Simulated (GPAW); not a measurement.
Here is a GPAW 26.7.0 calculation.

run.py

```python
from ase import Atoms
from ase.filters import FrechetCellFilter
from ase.io import write
from ase.optimize import BFGS
from gpaw import GPAW, PW

atoms = Atoms(['Ru', 'Se'],
              cell=[[3.18769231, 0.0, 0.0],
                    [0.0, 3.18769231, 0.0],
                    [0.0, 0.0, 3.18769231]],
              scaled_positions=[[0.0, 0.0, 0.0],
                                [0.5, 0.5, 0.5]],
              pbc=True)

calc = GPAW(mode=PW(600),
            xc='RPBE',
            kpts={'size': (8, 8, 8), 'gamma': True},
            occupations={'name': 'fermi-dirac', 'width': 0.05},
            nbands=22,
            convergence={'density': 1e-05, 'forces': 0.0001},
            maxiter=150,
            txt='gpaw.txt')
atoms.calc = calc
opt = BFGS(FrechetCellFilter(atoms), trajectory='relax.traj', logfile='-')
done = opt.run(fmax=0.02, steps=60)
calc.write('gs.gpw')
write('result.traj', atoms)
print('Converged:', done)
print('Cell:', atoms.cell.cellpar().round(4))
print('Volume:', round(atoms.get_volume(), 4))
print(atoms.get_scaled_positions().round(5))
```

Potentials or basis: the program's PAW data sets (release 1.2.1) made for this functional, pw.

Launch:

```bash
$ OMP_NUM_THREADS=1 python run.py
```

Problem. Estimate the relaxed cell.

Solution. a = 3.148 Å, b = 3.148 Å, c = 3.148 Å, α = 90.00°, β = 90.00°, γ = 90.00°.

Problem. Predict the relaxed volume.

Solution. 15.61 Å³/atom.

Final structure:
```cif
data_structure
_symmetry_space_group_name_H-M 'P 1'
_symmetry_Int_Tables_number 1
_cell_length_a 3.1485
_cell_length_b 3.1485
_cell_length_c 3.1485
_cell_angle_alpha 90.000
_cell_angle_beta 90.000
_cell_angle_gamma 90.000
_cell_volume 31.21
loop_
_atom_site_label
_atom_site_type_symbol
_atom_site_fract_x
_atom_site_fract_y
_atom_site_fract_z
_atom_site_occupancy
Ru1 Ru 0.00000 0.00000 0.00000 1
Se1 Se 0.50000 0.50000 0.50000 1
```

Caveat: the real-space grid changes only in steps as the cell moves.

Timing: the RPBE cell relaxation behind this (2 atoms in its input) took 44 s (wall time) on one thread of Arm Neoverse V2. The host was shared with other jobs, which can slow a run.
